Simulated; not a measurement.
# VW: the cost of one run

Computed with an electronic-structure code (DFT PBE, scalar-relativistic, plane waves, PAW, unless a step's input says otherwise).

1 further run of the same task is left out (set aside as unsound or not needed).

## Step 1: Starting point

It takes space group Cmmm (No. 65, orthorhombic). Conventional cell: a = 3.090 Å, b = 4.439 Å, c = 4.271 Å, α = 90.00°, β = 90.00°, γ = 90.00°. V (site symmetry mmm) is surrounded by 4 W at 2.64 Å and 4 V at 2.70 Å. Around W (site symmetry mmm) lie 4 V at 2.64 Å and 4 W at 2.70 Å.

As a file:

```xyz
2
Lattice="1.5450 -2.2194 0.0000 1.5450 2.2194 0.0000 0.0000 0.0000 4.2714" Properties=species:S:1:pos:R:3 pbc="T T T"
V     0.0000    0.0000    0.0000
W     1.5450    0.0000    2.1357
```

Source of the structure: the Materials Project (structure only).

## Step 2: A first look at the start

Input file input.yaml:

```yaml
crystal:
  lattice:
    - [1.54504533, -2.2194217362, 0.0]
    - [1.54504533, 2.2194217362, 0.0]
    - [0.0, 0.0, 4.2714039101]
  atoms:
    - { symbol: V, position: [0.0, 0.0, 0.0], spin: 2.0 }
    - { symbol: W, position: [0.5, 0.5, 0.5] }
basis:
  ecutwfc: 420
kpoints:
  mp_grid: { grid: [8, 8, 4] }
hamiltonian:
  xc: pbe
scf:
  occupations: { method: gaussian, width: 0.1 }
  lower_state_search: "off"
output:
  forces: true
  stress: true
  eigenvalues: true
  populations: true
magnetization:
  spin_polarized: true
```

**Question.** How long does this run take on 1 thread of an x86-64 CPU, shared host, and how much memory does it need?

About 4.9 s, with a peak of 0.39 GiB.
